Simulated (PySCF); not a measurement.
**GeH2 (SMILES [GeH2]) at QCISD(T)/STO-6G**

Aim: the energy change on altering one bond length of GeH2 at QCISD(T)/STO-6G, from 2 runs. 

The calculation is run with PySCF 2.14.0.

14 further runs of the same task are left out: 1 that didn't finish, 13 set aside as unsound or not needed.

### Step 1. The system as given

GeH2 has 3 atoms, charge 0, and is taken as a singlet. As SMILES, `[GeH2]`. The shape is that of a PBE0-D4/def2-TZVP optimisation.

Bond lengths: Ge1–H2 1.595 Å, Ge1–H3 1.594 Å. Angles: H2–Ge1–H3 90.6°.

### Step 2. The energy at QCISD(T)/STO-6G

Input file mol.xyz:

```xyz
3
GeH2
Ge    -0.570100     0.405100    -0.263700
H      0.783000     0.743600     0.509000
H     -0.212900    -1.148700    -0.245300
```

Input file input.py:

```python
from pyscf import gto, cc

mol = gto.M(
    atom='mol.xyz',
    verbose=4,
    spin=0,
    max_memory=1860,
    basis='sto-6g',
)

mf = mol.RHF()
mf.conv_tol = 1e-10
mf.kernel()
if not mf.converged:
    mf = mf.newton().run(mf.mo_coeff, mf.mo_occ)

mycc = cc.QCISD(mf, frozen=9)
mycc.kernel()
e_t = mycc.qcisd_t()
e_final = mycc.e_tot + e_t
print('Final energy', e_final)
```

Started as:

```bash
$ OMP_NUM_THREADS=1 python input.py
```

Standard output:

```text
PySCF version 2.14.0

[INPUT] num. atoms = 3
[INPUT] num. electrons = 34
[INPUT] charge = 0
[INPUT] spin (= nelec alpha-beta = 2S) = 0
[INPUT] symmetry False subgroup None
[INPUT] Mole.unit = angstrom
[INPUT] Symbol           X                Y                Z      unit          X                Y                Z       unit  Magmom
[INPUT]  1 Ge    -0.570100000000   0.405100000000  -0.263700000000 AA   -1.077332863615   0.765528053061  -0.498320779048 Bohr   0.0
[INPUT]  2 H      0.783000000000   0.743600000000   0.509000000000 AA    1.479655555534   1.405200346227   0.961870597404 Bohr   0.0
[INPUT]  3 H     -0.212900000000  -1.148700000000  -0.245300000000 AA   -0.402322691920  -2.170728399288  -0.463549818356 Bohr   0.0

nuclear repulsion = 21.4737020382246
number of shells = 10
number of NR pGTOs = 120
number of NR cGTOs = 20
basis = sto-6g
ecp = {}

[... 37 lines left out ...]
converged SCF energy = -2065.34710397921
[... 11 lines left out ...]
Init t2, MP2 energy = -2065.38049606829  E_corr(MP2) -0.0333920890807429
[... 13 lines left out ...]
QCISD converged
[... 2 lines left out ...]
Final energy -2065.4002523472777
```

Wall time 1.2 s (1 thread of Arm Neoverse V1, shared host); peak memory 0.12 GiB.

### Step 3. The distorted shape

Input file calc.py:

```python
from pyscf import gto, scf, cc

mol = gto.M(
    atom='''
Ge  -0.840689   0.337408  -0.418222
H    0.783000   0.743600   0.509000
H   -0.483489  -1.216392  -0.399822
''',
    basis='sto-6g',
    charge=0,
    verbose=3,
    spin=0,
    max_memory=1860,
)

mf = scf.RHF(mol)
mf.conv_tol = 1e-10
mf.kernel()
if not mf.converged:
    mf = mf.newton().run(mf.mo_coeff, mf.mo_occ)

mycc = cc.QCISD(mf, frozen=9)
mycc.kernel()
e_t = mycc.qcisd_t()
energy = mycc.e_tot + e_t
print('E(%s) = %.9f' % ('QCISD(T)', energy))
```

Started as:

```bash
$ OMP_NUM_THREADS=1 python calc.py
```

Standard output:

```text
converged SCF energy = -2065.30109952366
E(QCISD) = -2065.366620858715  E_corr = -0.06552133505629121
QCISD(T) correction = -0.000179298156139706
E(QCISD(T)) = -2065.366800157
```

It took 1 s on 1 thread of Arm Neoverse V1, shared host; peak memory 0.1 GiB.

### Step 4. Results

At QCISD(T)/STO-6G, 9 core orbitals frozen:

| quantity | value |
| --- | --- |
| first shape: total energy | -2065.40025 Eh |
| first shape: dipole moment (Hartree–Fock density) | 0.31 D |
| first shape: HOMO energy (Hartree–Fock orbitals) | -6.28 eV |
| first shape: LUMO energy (Hartree–Fock orbitals) | 4.66 eV |
| first shape: HOMO–LUMO gap (Hartree–Fock orbitals) | 10.93 eV |
| first shape: correlation energy (9 core orbitals frozen) | -53.1 mEh |
| first shape: (T) correction | -0.17 mEh |
| first shape: T1 diagnostic | 0.006 |
| distorted shape: total energy | -2065.36680 Eh |
| distorted shape: dipole moment (Hartree–Fock density) | 0.49 D |
| distorted shape: HOMO energy (Hartree–Fock orbitals) | -6.24 eV |
| distorted shape: LUMO energy (Hartree–Fock orbitals) | 4.55 eV |
| distorted shape: HOMO–LUMO gap (Hartree–Fock orbitals) | 10.78 eV |
| distorted shape: correlation energy (9 core orbitals frozen) | -65.7 mEh |
| distorted shape: (T) correction | -0.18 mEh |
| distorted shape: T1 diagnostic | 0.008 |
| energy change with the Ge1–H2 bond stretched from 1.595 to 1.913 Å | 0.910 eV |

In words: With the Ge1–H2 bond stretched from 1.595 to 1.913 Å the energy rises by 0.91 eV (87.8 kJ/mol). The first shape isn't relaxed at this level, so the change isn't measured from a minimum. The minimal basis adds a large error of its own. The triples (first shape) make up 0.3 % of the correlation energy. The triples (distorted shape) make up 0.3 % of the correlation energy.
